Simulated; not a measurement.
**An O vacancy in rocksalt ZnO, 63 atoms, charge 0**

Aim: the barrier for an atom's jump, from a relaxed start and a climbing-image band; single points by other levels frame it (PBEsol and HSE06).

Program: unnamed code, PAW, plane waves. These are calculated values, not measurements.

## Step 1: The system as built

63 atoms (31 O, 32 Zn); a = 8.530 Å, b = 8.530 Å, c = 8.530 Å, α = 90.00°, β = 90.00°, γ = 90.00°. All atoms were shaken off their sites by about 0.02 Å along each axis. Defect site 1: (0.250, 0.500, 0.500).

Steps to follow: (2) PBEsol relaxation at the single k point (¼, ¼, ¼), on 1 × NVIDIA GB200 with 8 threads of Arm Neoverse-V2; (3) HSE06 single point at the single k point (¼, ¼, ¼), on 1 × NVIDIA GB200 with 8 threads of Arm Neoverse-V2; (4) PBEsol band at the single k point (¼, ¼, ¼), on 1 × NVIDIA GB200 with 8 threads of Arm Neoverse-V2; (5) HSE06 single point at the single k point (¼, ¼, ¼), on 1 × NVIDIA GB200 with 8 threads of Arm Neoverse-V2.

## Step 2: Relaxing the atoms with PBEsol

File in.yaml:

```yaml
crystal:
  lattice:
    - [8.530241, 0.000000, 0.000000]
    - [0.000000, 8.530241, 0.000000]
    - [0.000000, 0.000000, 8.530241]
  atoms:
    - { symbol: O, position: [0.249815, 0.002461, 0.998035] }
    - { symbol: O, position: [0.247368, 0.999509, 0.501049] }
    - { symbol: O, position: [0.249359, 0.499368, 0.997456] }
    - { symbol: O, position: [0.750789, 0.998839, 0.001774] }
    - { symbol: O, position: [0.745963, 0.004533, 0.498263] }
    - { symbol: O, position: [0.749673, 0.500912, 0.000472] }
    - { symbol: O, position: [0.748422, 0.499343, 0.495207] }
    - { symbol: O, position: [0.995583, 0.252508, 0.001658] }
    - { symbol: O, position: [0.001291, 0.250950, 0.503594] }
    - { symbol: O, position: [0.001924, 0.750089, 0.000287] }
    - { symbol: O, position: [0.001140, 0.747121, 0.500108] }
    - { symbol: O, position: [0.502374, 0.251634, 0.000728] }
    - { symbol: O, position: [0.498316, 0.251184, 0.499108] }
    - { symbol: O, position: [0.499574, 0.746397, 0.997916] }
    - { symbol: O, position: [0.500933, 0.751438, 0.495578] }
    - { symbol: O, position: [0.999796, 0.999066, 0.247905] }
    - { symbol: O, position: [0.998404, 0.002400, 0.754152] }
    - { symbol: O, position: [0.998948, 0.496387, 0.250628] }
    - { symbol: O, position: [0.999980, 0.499446, 0.752317] }
    - { symbol: O, position: [0.500878, 0.998922, 0.249726] }
    - { symbol: O, position: [0.500415, 0.999844, 0.752319] }
    - { symbol: O, position: [0.501146, 0.499385, 0.253053] }
    - { symbol: O, position: [0.501568, 0.504071, 0.752355] }
    - { symbol: O, position: [0.249883, 0.247734, 0.251243] }
    - { symbol: O, position: [0.250313, 0.250748, 0.753571] }
    - { symbol: O, position: [0.254742, 0.751690, 0.252273] }
    - { symbol: O, position: [0.248005, 0.748138, 0.748481] }
    - { symbol: O, position: [0.751396, 0.246877, 0.247031] }
    - { symbol: O, position: [0.752600, 0.247374, 0.743307] }
    - { symbol: O, position: [0.749949, 0.748108, 0.248535] }
    - { symbol: O, position: [0.750763, 0.752478, 0.747868] }
    - { symbol: Zn, position: [0.001786, 0.998126, 0.999588] }
    - { symbol: Zn, position: [0.001694, 0.000538, 0.501242] }
    - { symbol: Zn, position: [0.999423, 0.500824, 0.001188] }
    - { symbol: Zn, position: [0.999275, 0.498221, 0.498625] }
    - { symbol: Zn, position: [0.501011, 0.997738, 0.999380] }
    - { symbol: Zn, position: [0.495459, 0.998090, 0.498169] }
    - { symbol: Zn, position: [0.502268, 0.500403, 0.000942] }
    - { symbol: Zn, position: [0.499933, 0.497999, 0.496734] }
    - { symbol: Zn, position: [0.247998, 0.250129, 0.999504] }
    - { symbol: Zn, position: [0.251880, 0.252273, 0.498136] }
    - { symbol: Zn, position: [0.252665, 0.748027, 0.003319] }
    - { symbol: Zn, position: [0.249869, 0.747789, 0.499755] }
    - { symbol: Zn, position: [0.754194, 0.246733, 0.999438] }
    - { symbol: Zn, position: [0.749347, 0.248363, 0.502956] }
    - { symbol: Zn, position: [0.748959, 0.750448, 0.999145] }
    - { symbol: Zn, position: [0.749066, 0.748626, 0.500957] }
    - { symbol: Zn, position: [0.246351, 0.000472, 0.251076] }
    - { symbol: Zn, position: [0.251557, 0.997908, 0.749904] }
    - { symbol: Zn, position: [0.249680, 0.502682, 0.250799] }
    - { symbol: Zn, position: [0.248276, 0.496848, 0.748549] }
    - { symbol: Zn, position: [0.747972, 0.002335, 0.250545] }
    - { symbol: Zn, position: [0.751631, 0.000840, 0.750640] }
    - { symbol: Zn, position: [0.749888, 0.498575, 0.248408] }
    - { symbol: Zn, position: [0.753213, 0.497723, 0.751581] }
    - { symbol: Zn, position: [0.000546, 0.248086, 0.252029] }
    - { symbol: Zn, position: [0.003286, 0.249855, 0.749775] }
    - { symbol: Zn, position: [0.000110, 0.753308, 0.248341] }
    - { symbol: Zn, position: [0.999333, 0.745896, 0.753093] }
    - { symbol: Zn, position: [0.500569, 0.249559, 0.250633] }
    - { symbol: Zn, position: [0.501322, 0.251134, 0.748557] }
    - { symbol: Zn, position: [0.498700, 0.753574, 0.252459] }
    - { symbol: Zn, position: [0.496755, 0.747055, 0.751614] }
  symmetry: { detect: false }
kpoints:
  mp_grid: { grid: [1, 1, 1], shift: [0.25, 0.25, 0.25] }
hamiltonian:
  xc: pbesol
scf:
  occupations: { method: fermi_dirac, width: 0.01 }
relax:
  f_tol: 0.03
  max_steps: 80
  escape_saddle: false
  adjacent_minimum: "off"
output:
  forces: true
  eigenvalues: true
  populations: true
```

Launch:

```sh
> dft run in.yaml --threads 8 --pin off --max-ram 118750MiB --runs-dir r --events-out ev --progress --plain --backend cuda --devices 0, --max-vram 170GiB
```

From the report of the run (the log itself wasn't saved):

| item | value |
| --- | --- |
| plane waves | 12149 |
| k points | 1 |
| bands | 348 |
| electrons | 570 |
| SCF iterations of the last step | 6 |
| free energy (eV) | -122378.6267 |
| E at zero smearing (eV) | -122378.6267 |
| Fermi energy (eV) | 11.743 |
| largest force (eV/Å) | 0.013 on atom 63 |

It took 3 s on 1 × NVIDIA GB200 with 8 threads of Arm Neoverse-V2, shared host; peak host memory 1.8 GiB.

Recorded steps of the relaxation:

| accepted step | energy change (eV) | largest force component (eV/Å) | SCF cycles |
| --- | --- | --- | --- |
| 1 | 0.000 | 0.409 | 7 |
| 2 | -0.129 | 0.285 | 6 |
| 3 | -0.249 | 0.013 | 6 |
| 4 | -0.249 | 0.013 | 6 |

Largest shifts, less the median shift:

| atom | shift (Å) | dx | dy | dz |
| --- | --- | --- | --- | --- |
| O29 | 0.063 | -0.023 | 0.019 | 0.056 |
| Zn39 | 0.058 | -0.050 | 0.010 | 0.027 |
| O23 | 0.057 | -0.023 | -0.043 | -0.031 |
| O5 | 0.057 | 0.034 | -0.044 | 0.015 |
| Zn35 | 0.056 | 0.053 | 0.012 | 0.013 |
| Zn50 | 0.055 | 0.004 | -0.027 | 0.047 |
| O26 | 0.050 | -0.041 | -0.029 | -0.007 |
| O15 | 0.050 | -0.021 | -0.028 | 0.035 |

Distances from the vacant site:

| atom | before (Å) | after (Å) | own shift (Å) |
| --- | --- | --- | --- |
| Zn50 | 2.126 | 2.080 | 0.053 |
| Zn43 | 2.114 | 2.081 | 0.033 |
| Zn39 | 2.132 | 2.082 | 0.057 |
| Zn41 | 2.113 | 2.083 | 0.039 |
| Zn51 | 2.120 | 2.085 | 0.046 |
| Zn35 | 2.139 | 2.086 | 0.056 |
| O18 | 3.019 | 2.997 | 0.039 |
| O27 | 2.996 | 2.997 | 0.012 |

Spacing of the frontier levels at the single k point (¼, ¼, ¼): 1.45 eV (11.017 to 12.469 eV).

## Step 3: Single point with HSE06

File in.yaml:

```yaml
crystal:
  lattice:
    - [8.530241, 0.000000, 0.000000]
    - [0.000000, 8.530241, 0.000000]
    - [0.000000, 0.000000, 8.530241]
  atoms:
    - { symbol: O, position: [0.250127, 0.999765, 0.999922] }
    - { symbol: O, position: [0.249925, 0.999861, 0.500168] }
    - { symbol: O, position: [0.249979, 0.499674, 0.999988] }
    - { symbol: O, position: [0.750058, 0.999550, 0.000196] }
    - { symbol: O, position: [0.749983, 0.999664, 0.499884] }
    - { symbol: O, position: [0.750284, 0.499830, 0.999983] }
    - { symbol: O, position: [0.749897, 0.499584, 0.499846] }
    - { symbol: O, position: [0.000253, 0.250119, 0.000179] }
    - { symbol: O, position: [0.001428, 0.251006, 0.500627] }
    - { symbol: O, position: [0.000327, 0.749493, 0.000113] }
    - { symbol: O, position: [0.001213, 0.748480, 0.499942] }
    - { symbol: O, position: [0.500193, 0.249930, 0.000084] }
    - { symbol: O, position: [0.498753, 0.250742, 0.500009] }
    - { symbol: O, position: [0.499637, 0.749130, 0.999834] }
    - { symbol: O, position: [0.498602, 0.748350, 0.499572] }
    - { symbol: O, position: [0.000415, 0.999962, 0.250256] }
    - { symbol: O, position: [0.000126, 0.999825, 0.750095] }
    - { symbol: O, position: [0.001656, 0.500023, 0.251500] }
    - { symbol: O, position: [0.001352, 0.499550, 0.748590] }
    - { symbol: O, position: [0.499979, 0.999584, 0.250120] }
    - { symbol: O, position: [0.499918, 0.999273, 0.749827] }
    - { symbol: O, position: [0.498956, 0.499703, 0.251184] }
    - { symbol: O, position: [0.498982, 0.499306, 0.748639] }
    - { symbol: O, position: [0.250628, 0.250771, 0.251118] }
    - { symbol: O, position: [0.250315, 0.250986, 0.749005] }
    - { symbol: O, position: [0.250029, 0.748548, 0.251381] }
    - { symbol: O, position: [0.249418, 0.748279, 0.748625] }
    - { symbol: O, position: [0.750365, 0.250031, 0.250314] }
    - { symbol: O, position: [0.750018, 0.249786, 0.749716] }
    - { symbol: O, position: [0.750101, 0.749384, 0.250206] }
    - { symbol: O, position: [0.750054, 0.749330, 0.749593] }
    - { symbol: Zn, position: [0.000315, 0.999822, 0.000178] }
    - { symbol: Zn, position: [0.000698, 0.999724, 0.500082] }
    - { symbol: Zn, position: [0.000939, 0.499727, 0.000127] }
    - { symbol: Zn, position: [0.005511, 0.499871, 0.500073] }
    - { symbol: Zn, position: [0.499907, 0.999562, 0.000035] }
    - { symbol: Zn, position: [0.499212, 0.999533, 0.500014] }
    - { symbol: Zn, position: [0.499362, 0.499609, 0.000039] }
    - { symbol: Zn, position: [0.494121, 0.499444, 0.499816] }
    - { symbol: Zn, position: [0.250155, 0.250511, 0.000105] }
    - { symbol: Zn, position: [0.249994, 0.255867, 0.500207] }
    - { symbol: Zn, position: [0.250057, 0.748884, 0.000229] }
    - { symbol: Zn, position: [0.249824, 0.743906, 0.500017] }
    - { symbol: Zn, position: [0.750220, 0.249830, 0.000005] }
    - { symbol: Zn, position: [0.750052, 0.250373, 0.500088] }
    - { symbol: Zn, position: [0.750009, 0.749493, 0.999890] }
    - { symbol: Zn, position: [0.749803, 0.748801, 0.500118] }
    - { symbol: Zn, position: [0.250100, 0.999780, 0.250961] }
    - { symbol: Zn, position: [0.250121, 0.999603, 0.749305] }
    - { symbol: Zn, position: [0.250265, 0.499752, 0.256208] }
    - { symbol: Zn, position: [0.250142, 0.499669, 0.744375] }
    - { symbol: Zn, position: [0.750154, 0.999752, 0.250171] }
    - { symbol: Zn, position: [0.750061, 0.999643, 0.749890] }
    - { symbol: Zn, position: [0.750226, 0.499626, 0.250647] }
    - { symbol: Zn, position: [0.750183, 0.499569, 0.749254] }
    - { symbol: Zn, position: [0.999594, 0.249140, 0.249593] }
    - { symbol: Zn, position: [0.999546, 0.248998, 0.750756] }
    - { symbol: Zn, position: [0.999293, 0.750485, 0.249317] }
    - { symbol: Zn, position: [0.999406, 0.750401, 0.750803] }
    - { symbol: Zn, position: [0.500899, 0.248886, 0.249454] }
    - { symbol: Zn, position: [0.500820, 0.248921, 0.750730] }
    - { symbol: Zn, position: [0.500807, 0.750367, 0.249376] }
    - { symbol: Zn, position: [0.500557, 0.750063, 0.750701] }
  symmetry: { detect: false }
kpoints:
  mp_grid: { grid: [1, 1, 1], shift: [0.25, 0.25, 0.25] }
hamiltonian:
  xc: hse06
scf:
  occupations: { method: fermi_dirac, width: 0.01 }
output:
  forces: true
  eigenvalues: true
  populations: true
  eigenstates: { kpoints: [[0.25, 0.25, 0.25]], e_range: [-6.0, 6.0], localisation: true }
```

Launch:

```sh
> dft run in.yaml --threads 8 --pin off --max-ram 118750MiB --runs-dir r --events-out ev --progress --plain --backend cuda --devices 0, --max-vram 170GiB
```

Log:

```text
Pseudopotentials: kind: paw
Functional definition: HSE06
  parameter a = 0.25
  parameter omega = 0.11/bohr
  exchange = pbe_x - a*pbe_x_sr(omega) + a*exact_x_sr(omega)
  correlation = pbe_c
Crystal: 63 atoms, lattice volume = 620.703 Å³
Basis set: ecut = 420 eV, 12149 PW (Γ), exchange–correlation on 120×120×120 points (8 copies of the dense FFT grid, shifted against one another)
Bands: 348, of which v1, the nominal top of the filled ones, is band 285 counted from 1 (284 counted from 0)
Symmetry: 1 space group operations
k-points: 1
Non-local potential: O, projectors of the file, l = 0: 2, l = 1: 2, l = 2: 1
Non-local potential: Zn, projectors of the file, l = 0: 2, l = 1: 2, l = 2: 3, l = 3: 1
PAW form: soft (Blöchl's): semilocal exchange-correlation on the pseudo side does not see the compensation charge
PAW frozen core: O, regenerated for the run's functional, and the local potential with it (the file was generated under x = pbe(κ = 0.804, μ = 0.2195149727645171), c = pbe(β = 0.06672455060314922))
PAW frozen core: Zn, regenerated for the run's functional, and the local potential with it (the file was generated under x = pbe(κ = 0.804, μ = 0.2195149727645171), c = pbe(β = 0.06672455060314922))
PAW one-centre angular grid: O, 110 points (default); XC on 96 Gauss nodes
PAW one-centre angular grid: Zn, 590 points (default); XC on 64 Gauss nodes
Initial density: superposition of atomic densities (neutral atoms: chi_scale 0, normalization atom), corrected by the library's trained network
Initial wavefunctions: pseudopotential atomic-orbital guess
Functional: x = pbe(κ = 0.804, μ = 0.2195149727645171), c = pbe(β = 0.06672455060314922), warm-up for x = pbe(κ = 0.804, μ = 0.2195149727645171) + 0.25 (exact − pbe) at short range (hse, ω = 0.20786987370883472 Å⁻¹), c = pbe(β = 0.06672455060314922); HSE06 as pw.x's `hse` composes it (authors' and Libxc's form: `xc: wpbeh`)
SCF iter   1: F=—  HF=-123800.124630 eV  |F-HF|=—  |Δ(HF+E_count)|=         —  Δρ=3.97e-3  dr2=8.29e-2  ethr=1.77e-3  ⟨swp⟩=7.0  Hψ=1540  notcnv=0
preconditioner: auto → none  [insulator: Δε(μ)=1.468 eV  Ē_g=13.294 eV  σ=0.010 eV  W_gap=1.00  n_scr=202 (ndim 8)  ℏωp=35.6 eV  f_vac=0.000  D(μ)=0.00/eV (n_scr^D=0)]
SCF iter   2: F=—  HF=-123800.105366 eV  |F-HF|=—  |Δ(HF+E_count)|=   1.93e-2  Δρ=1.76e-3  dr2=1.23e-2  ethr=1.45e-5  ⟨swp⟩=9.0  Hψ=1238  notcnv=0  defer=7
SCF iter   3: F=—  HF=-123800.100117 eV  |F-HF|=—  |Δ(HF+E_count)|=   5.25e-3  Δρ=6.67e-4  dr2=1.63e-3  ethr=2.15e-6  ⟨swp⟩=8.0  Hψ=1134  notcnv=0  defer=5
[... 2 lines left out ...]
SCF 1 stopped early in 4 iterations: F = -123800.100506 eV  dr2 = 7.97e-5
Initial density: handed on by an earlier stage of this run
Initial wavefunctions: those handed on with the density
Functional: x = pbe(κ = 0.804, μ = 0.2195149727645171) + 0.25 (exact − pbe) at short range (hse, ω = 0.20786987370883472 Å⁻¹), c = pbe(β = 0.06672455060314922); HSE06 as pw.x's `hse` composes it (authors' and Libxc's form: `xc: wpbeh`)
[... 1 line left out ...]
Frozen-core exchange: fock
[... 8 lines left out ...]
SCF 2 stopped early in 7 iterations: F = -123797.092070 eV  dr2 = 1.39e-4
  Residual-converged pass: ⟨swp⟩=4.0  Hψ=1167  notcnv=0  max |occ|·‖R‖ = 3.8e-6 eV (tolerance 6.7e-6 eV)  dr2=1.37e-4  dr2_onsite=5.70e-6  max |Δocc| = 0.0e0
hybrid outer 1: dexx = +4.325e-1 eV, tail = 1.41e-3 eV
[... 5 lines left out ...]
SCF iter   5: F=—  HF=-123797.074248 eV  |F-HF|=—  |Δ(HF+E_count)|=   4.24e-7  Δρ=4.98e-6  dr2=1.35e-7  ethr=2.54e-11  ⟨swp⟩=8.0  Hψ=1179  notcnv=0  defer=14
SCF iter   6: F=—  HF=-123797.074248 eV  |F-HF|=—  |Δ(HF+E_count)|=   2.95e-8  Δρ=2.48e-6  dr2=5.02e-8  ethr=2.29e-11  ⟨swp⟩=7.0  Hψ=862  notcnv=0  defer=7
SCF iter   7: F=-123797.074248 eV  HF=-123797.074248 eV  |F-HF|=7.42e-10  |Δ(HF+E_count)|=   1.16e-8  Δρ=5.00e-7  dr2=1.70e-9  ethr=7.91e-12  ⟨swp⟩=5.0  Hψ=719  notcnv=0  defer=6
SCF 3 converged in 7 iterations: F = -123797.074248 eV  dr2 = 1.70e-9
[... 46 lines left out ...]
  atom  13  O      0.08434625    -0.08197148    -0.00014375
  atom  14  O      0.02694191     0.03222188    -0.00152400
  atom  15  O      0.08544511     0.08538047     0.01699250
  atom  16  O     -0.02411691    -0.00094630    -0.01778049
  atom  17  O     -0.01929734    -0.00689845     0.01365149
  atom  18  O     -0.09025390    -0.00979621    -0.08551564
  atom  19  O     -0.08131827     0.00671294     0.08432433
  atom  20  O      0.01960004     0.00004718    -0.02149832
  atom  21  O      0.01769211     0.00212924     0.02101904
  atom  22  O      0.07371894    -0.00377026    -0.08222249
  atom  23  O      0.07560885     0.01143818     0.08720877
  atom  24  O     -0.01544193    -0.07473081    -0.07491379
  atom  25  O     -0.00306572    -0.08436047     0.07659891
  atom  26  O      0.00236131     0.08095222    -0.08397388
  atom  27  O      0.01972988     0.08563126     0.08673662
  atom  28  O     -0.00092830    -0.02472504    -0.01950822
  atom  29  O      0.00033687    -0.02387804     0.03128587
  atom  30  O      0.00030996     0.02842112    -0.02494273
  atom  31  O     -0.00483246     0.02500350     0.02977220
  atom  32  Zn     0.01926520    -0.00145195    -0.00339080
  atom  33  Zn     0.03255169    -0.00196821     0.00301321
  atom  34  Zn     0.02860881    -0.00096620    -0.00360216
  atom  35  Zn     0.04060064    -0.00309317     0.00307569
  atom  36  Zn    -0.02043057     0.00405130    -0.00124260
  atom  37  Zn    -0.02909379     0.00537727     0.00230592
  atom  38  Zn    -0.02899754    -0.00399283     0.00247509
  atom  39  Zn    -0.03839455     0.00429017     0.00490601
  atom  40  Zn     0.00198393     0.02673410     0.00081636
  atom  41  Zn     0.00989050     0.03371871    -0.00257205
  atom  42  Zn    -0.00302861    -0.02658298    -0.00260226
  atom  43  Zn     0.00413430    -0.03600842    -0.00482685
  atom  44  Zn    -0.00196338     0.02090831     0.00286990
  atom  45  Zn    -0.00203030     0.03002925    -0.00300619
  atom  46  Zn     0.00251754    -0.01952719     0.00541551
  atom  47  Zn     0.00689224    -0.02474001    -0.00916240
  atom  48  Zn     0.00196098    -0.00204161     0.02367475
  atom  49  Zn    -0.00298877     0.00641014    -0.02882330
  atom  50  Zn    -0.00043028    -0.00166001     0.03435734
  atom  51  Zn    -0.00608369    -0.00637988    -0.03817728
  atom  52  Zn    -0.00077143    -0.00436452     0.02157257
  atom  53  Zn    -0.00152562    -0.00298453    -0.02085263
  atom  54  Zn    -0.00538482     0.00419114     0.03262914
  atom  55  Zn    -0.00285563     0.00113039    -0.03047981
  atom  56  Zn     0.04153562     0.04227143     0.03509518
  atom  57  Zn     0.03307173     0.03814259    -0.03559901
  atom  58  Zn     0.03871549    -0.04288999     0.03978664
  atom  59  Zn     0.03524709    -0.03813487    -0.03886689
  atom  60  Zn    -0.04154828     0.04000609     0.02988377
  atom  61  Zn    -0.03782852     0.03790207    -0.03601062
  atom  62  Zn    -0.03669717    -0.04007878     0.03742580
  atom  63  Zn    -0.03660480    -0.03696599    -0.04868810
  max |Σ_I F_I| component: 2.36e-5 eV/Å
--- Band table (eV) ---
[... 1 line left out ...]
--- Löwdin populations: 63 sites ---
  site symbol       q [e]
     0      O      7.2934
     1      O      7.3118
     2      O      7.3119
     3      O      7.2961
     4      O      7.2934
     5      O      7.2935
     6      O      7.3120
     7      O      7.2962
     8      O      7.2984
     9      O      7.2960
    10      O      7.2916
    11      O      7.2959
    12      O      7.2916
    13      O      7.2961
    14      O      7.2984
    15      O      7.2962
    16      O      7.2959
    17      O      7.2984
    18      O      7.2915
    19      O      7.2960
    20      O      7.2960
    21      O      7.2917
    22      O      7.2984
    23      O      7.2984
    24      O      7.2916
    25      O      7.2916
    26      O      7.2983
    27      O      7.2962
    28      O      7.2960
    29      O      7.2959
    30      O      7.2961
    31     Zn     10.5497
    32     Zn     10.5491
    33     Zn     10.5489
    34     Zn     10.6826
    35     Zn     10.5498
    36     Zn     10.5490
    37     Zn     10.5490
    38     Zn     10.6848
    39     Zn     10.5489
    40     Zn     10.6856
    41     Zn     10.5490
    42     Zn     10.6835
    43     Zn     10.5498
    44     Zn     10.5490
    45     Zn     10.5498
    46     Zn     10.5490
    47     Zn     10.5490
    48     Zn     10.5490
    49     Zn     10.6854
    50     Zn     10.6835
    51     Zn     10.5498
    52     Zn     10.5498
    53     Zn     10.5489
    54     Zn     10.5490
    55     Zn     10.5473
    56     Zn     10.5456
    57     Zn     10.5457
    58     Zn     10.5457
    59     Zn     10.5457
    60     Zn     10.5457
    61     Zn     10.5457
    62     Zn     10.5473
  spilling = 0.009534 (of n_electrons = 570.000000)
```

Wall time 16 s (1 × NVIDIA GB200 with 8 threads of Arm Neoverse-V2, shared host); peak host memory 2.9 GiB.

The program warns that the k points sampled are too few to trust the gap.

At the single k point (¼, ¼, ¼) the filled levels end at 10.699 eV and the empty ones begin at 13.041 eV, a spacing of 2.34 eV.

Frontier states and how far they spread:

| level (eV) | spin | filling | atoms sharing it | main element | its share | largest atom |
| --- | --- | --- | --- | --- | --- | --- |
| 0.00 | both | 2.00 | 19.9 | Zn | 0.57 | – |
| 2.34 | both | 0.00 | 59.7 | O | 0.50 | – |

On these atoms HSE06 leaves forces up to 0.12 eV/Å (on O18), as they were relaxed at another level of theory (and may have been on other k points).

[end of part 1 of 2]
